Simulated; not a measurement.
# BeCd2Te3: the cost of one run

Program: an electronic-structure code. Level of theory: DFT PBE, scalar-relativistic, plane waves, PAW. These are calculated values, not measurements.

1 further run of the same task is left out (it didn't finish). Runs told in other sessions of the task aren't counted.

**1. The starting structure**

It takes space group P6/mmm (No. 191, hexagonal). The conventional cell has a = 7.232 Å, b = 7.232 Å, c = 4.393 Å, α = 90.00°, β = 90.00°, γ = 120.00°. Be (site symmetry 6/mmm) has 6 Cd at 4.18 Å and 12 Te at 4.23 Å and 2 Be at 4.39 Å in its first shell of neighbours. Cd (site symmetry -6m2) has 6 Te at 3.03 Å in its first shell of neighbours. Around Te (site symmetry mmm) lie 4 Cd at 3.03 Å and 4 Be at 4.23 Å.

Structure file:

```
CELL_PARAMETERS angstrom
7.23187 0.00000 0.00000
-3.61593 6.26298 0.00000
0.00000 0.00000 4.39268
ATOMIC_POSITIONS crystal
Be 0.00000 0.00000 0.00000
Cd 0.66667 0.33333 0.00000
Cd 0.33333 0.66667 0.00000
Te 0.00000 0.50000 0.50000
Te 0.50000 0.00000 0.50000
Te 0.50000 0.50000 0.50000
```

The cell was relaxed beforehand at this level, from a database cell with other species swapped in; it is a trial structure. At a tolerance of 0.05 Å it has space group P6/mmm (No. 191); it has 33.16 Å³/atom, an uncorrected energy of +0.62 eV/atom over the elements.

**2. Electronic structure at the relaxed geometry**

Contents of input.yaml:

```yaml
crystal:
  lattice:
    - [7.2318670706, 0.0, 0.0]
    - [-3.6159335353, 6.2629805999, 0.0]
    - [0.0, 0.0, 4.3926833752]
  atoms:
    - { symbol: Be, position: [0.0, 0.0, 0.0] }
    - { symbol: Cd, position: [0.6666666667, 0.3333333333, 0.0] }
    - { symbol: Cd, position: [0.3333333333, 0.6666666667, 0.0] }
    - { symbol: Te, position: [0.0, 0.5, 0.5] }
    - { symbol: Te, position: [0.5, 0.0, 0.5] }
    - { symbol: Te, position: [0.5, 0.5, 0.5] }
basis:
  ecutwfc: 420
kpoints:
  mp_grid: { grid: [6, 6, 8] }
  band_path:
    path:
      - [[0.0, 0.0, 0.0], [0.5, 0.0, 0.0], [0.33333333, 0.33333333, 0.0], [0.0, 0.0, 0.0], [0.0, 0.0, 0.5], [0.5, 0.0, 0.5], [0.33333333, 0.33333333, 0.5], [0.0, 0.0, 0.5]]
      - [[0.5, 0.0, 0.5], [0.5, 0.0, 0.0]]
      - [[0.33333333, 0.33333333, 0.5], [0.33333333, 0.33333333, 0.0]]
    npoints: 14
hamiltonian:
  xc: pbe
scf:
  occupations: { method: gaussian, width: 0.1 }
  n_extra_bands: 15
output:
  forces: true
  stress: true
  eigenvalues: true
  populations: true
  dos: { projected: true, de: 0.02, nscf_kmesh: { grid: [8, 8, 10] } }
  bader: true
```

Launch:

```sh
> dft run input.yaml --threads 1 --pin off --max-ram 2560MiB --backend cpu --events-out ev --progress --plain --runs-dir out
```

Q: Estimate wall time and peak memory on 1 thread of Intel Xeon at 2.50GHz (Skylake/Cascade Lake), shared host.

About 3.4 min, with a peak of 1 GiB.
